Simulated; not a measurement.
**Mo4W: what a guessed cell relaxes into**

Where does this trial cell of Mo4W go when cell and atoms are let free?

Program: an electronic-structure code. Level of theory: DFT PBE, scalar-relativistic, plane waves, PAW. These are calculated values, not measurements.

2 further runs of the same task are left out: 1 that didn't finish, 1 set aside as unsound or not needed.

**1. The starting structure**

The structure is tetragonal, space group I4/m (No. 87). The conventional cell has a = 7.079 Å, b = 7.079 Å, c = 3.165 Å, α = 90.00°, β = 90.00°, γ = 90.00°. Around Mo (site symmetry m) lie 6 Mo at 2.74 Å and 2 W at 2.74 Å. W (site symmetry 4/m) has 8 Mo at 2.74 Å as nearest neighbours.

As a file:

```cif
data_structure
_symmetry_space_group_name_H-M 'I4/m'
_symmetry_Int_Tables_number 87
_cell_length_a 7.0794
_cell_length_b 7.0794
_cell_length_c 3.1647
_cell_angle_alpha 90.000
_cell_angle_beta 90.000
_cell_angle_gamma 90.000
_cell_volume 158.61
loop_
_atom_site_label
_atom_site_type_symbol
_atom_site_symmetry_multiplicity
_atom_site_Wyckoff_symbol
_atom_site_fract_x
_atom_site_fract_y
_atom_site_fract_z
_atom_site_occupancy
Mo1 Mo 8 h 0.19993 0.60020 0.00000 1
W1 W 2 a 0.00000 0.00000 0.00000 1
```

The start is the relaxed end of an invented cell (made as: elements ordered on the sites of the Se type, Mo/W on Se (I4/m, No. 87)), taken up again for a closer look.

**2. The guess as it stands, on a coarse mesh**

File input.yaml:

```yaml
crystal:
  lattice:
    - [-3.5397002, 3.5397002, 1.5823731]
    - [3.5397002, -3.5397002, 1.5823731]
    - [3.5397002, 3.5397002, -1.5823731]
  atoms:
    - { symbol: Mo, position: [0.3998045, 0.1999315, 0.599736] }
    - { symbol: Mo, position: [0.8000685, 0.3998045, 0.199873] }
    - { symbol: Mo, position: [0.1999315, 0.6001955, 0.800127] }
    - { symbol: Mo, position: [0.6001955, 0.8000685, 0.400264] }
    - { symbol: W, position: [0.0, 0.0, 0.0] }
basis:
  ecutwfc: 420
kpoints:
  mp_grid: { grid: [6, 6, 6] }
hamiltonian:
  xc: pbe
scf:
  occupations: { method: gaussian, width: 0.1 }
  lower_state_search: "off"
output:
  forces: true
  stress: true
  eigenvalues: true
```

The run is started by

```console
$ dft run input.yaml --threads 1 --pin off --max-ram 3072MiB --backend cpu --events-out ev --progress --plain --runs-dir out
```

The program printed, cut to the lines that bear on the results:

```text
[...]
SCF converged after 6 iterations
Free energy (F): -30208.947824 eV
[...]
E sigma→0 (E₀):  -30208.943553 eV
Entropy (-TS):   -0.008541 eV (-1.708 meV/atom)
Fermi energy:    21.142653 eV
[...]
--- Forces (eV/Å), atoms counted from 1 ---
  atom   1  Mo    -0.00284833     0.00691466    -0.00000000
  atom   2  Mo     0.00691466     0.00284833    -0.00000000
  atom   3  Mo    -0.00691466    -0.00284833     0.00000000
  atom   4  Mo     0.00284833    -0.00691466     0.00000000
  atom   5  W      0.00000000    -0.00000000    -0.00000000
[...]
--- Stress (GPa, compression-positive) ---
        0.451170       0.000000       0.000000
       -0.000000       0.451170      -0.000000
        0.000000      -0.000000      -0.858650
  P = ⅓ Tr σ = 0.0146 GPa (0.146 kbar)
--- Band table (eV; the first three rows and the last of 36) ---
[...]
```

Run time: 5.8 s. Hardware: 1 thread of Arm Neoverse V2, shared host; peak memory 0.4 GiB.

The probe gives pressure 0.0 GPa, largest force 0.01 eV/Å, gap on this mesh none (metal). The coarse relaxation is skipped.

**3. Spin check on a coarse mesh**

File input.yaml:

```yaml
crystal:
  lattice:
    - [-3.5397002, 3.5397002, 1.5823731]
    - [3.5397002, -3.5397002, 1.5823731]
    - [3.5397002, 3.5397002, -1.5823731]
  atoms:
    - { symbol: Mo, position: [0.3998045, 0.1999315, 0.599736], spin: 1.0 }
    - { symbol: Mo, position: [0.8000685, 0.3998045, 0.199873], spin: 1.0 }
    - { symbol: Mo, position: [0.1999315, 0.6001955, 0.800127], spin: 1.0 }
    - { symbol: Mo, position: [0.6001955, 0.8000685, 0.400264], spin: 1.0 }
    - { symbol: W, position: [0.0, 0.0, 0.0] }
basis:
  ecutwfc: 420
kpoints:
  mp_grid: { grid: [6, 6, 6] }
hamiltonian:
  xc: pbe
scf:
  occupations: { method: gaussian, width: 0.1 }
  lower_state_search: "off"
output:
  forces: true
  stress: true
  eigenvalues: true
  populations: true
magnetization:
  spin_polarized: true
```

The run is started by

```console
$ dft run input.yaml --threads 1 --pin off --max-ram 3072MiB --backend cpu --events-out ev --progress --plain --runs-dir out
```

The program printed, cut to the lines that bear on the results:

```text
[...]
SCF converged after 14 iterations
Magnetization: -0.0000 μB (35.0000 up, 35.0000 down)
Absolute magnetization: 0.0000 μB (∫|ρ↑−ρ↓|, with the PAW one-centre terms)
Spin contamination: 0.0000 ħ² per cell (⟨S²⟩ above its minimum at these occupations)
Per-site moments (μB) at R_I (Å): [(-1.585957715879999e-7, 1.1300783479540184), (-1.585957715718463e-7, 1.1300783479540182), (-1.5859577159653803e-7, 1.1300783479540182), (-1.585957715967477e-7, 1.1300783479540184), (-1.612459740311528e-6, 1.1311617418001816)]
Free energy (F): -30208.947824 eV
[...]
E sigma→0 (E₀):  -30208.943553 eV
Entropy (-TS):   -0.008541 eV (-1.708 meV/atom)
Fermi energy:    21.142653 eV
[...]
--- Forces (eV/Å), atoms counted from 1 ---
  atom   1  Mo    -0.00284542     0.00691445    -0.00000000
  atom   2  Mo     0.00691445     0.00284542    -0.00000000
  atom   3  Mo    -0.00691445    -0.00284542     0.00000000
  atom   4  Mo     0.00284542    -0.00691445     0.00000000
  atom   5  W      0.00000000    -0.00000000     0.00000000
[...]
--- Stress (GPa, compression-positive) ---
        0.451173       0.000000       0.000000
       -0.000000       0.451173      -0.000000
        0.000000      -0.000000      -0.858644
  P = ⅓ Tr σ = 0.0146 GPa (0.146 kbar)
--- Band table (eV; the first three rows and the last of 72) ---
[...]
--- Löwdin populations: 5 sites ---
  site symbol       q [e]    m [muB]
     0     Mo     13.9683     0.0000
     1     Mo     13.9683     0.0000
     2     Mo     13.9683     0.0000
     3     Mo     13.9683     0.0000
     4      W     13.6779    -0.0000
  spilling = 0.006415 (of n_electrons = 70.000000)
```

It took 27 s on 1 thread of Arm Neoverse V2, shared host; peak memory 0.47 GiB.

By site:

```
atom  Löwdin electrons
 Mo1             13.97
 Mo2             13.97
 Mo3             13.97
 Mo4             13.97
  W5             13.68
```

The Löwdin counts miss 0.45 of the 70 electrons, which the atomic orbitals do not span, so they are no charges.

The same cell is solved with trial moments on Mo. The largest site moment that stays is 0.00 μB and the cell's total 0.00 μB. The workflow keeps spin only above 0.25 μB on a site, so the next run goes without spin.

(Continued in part 2 of 2.)
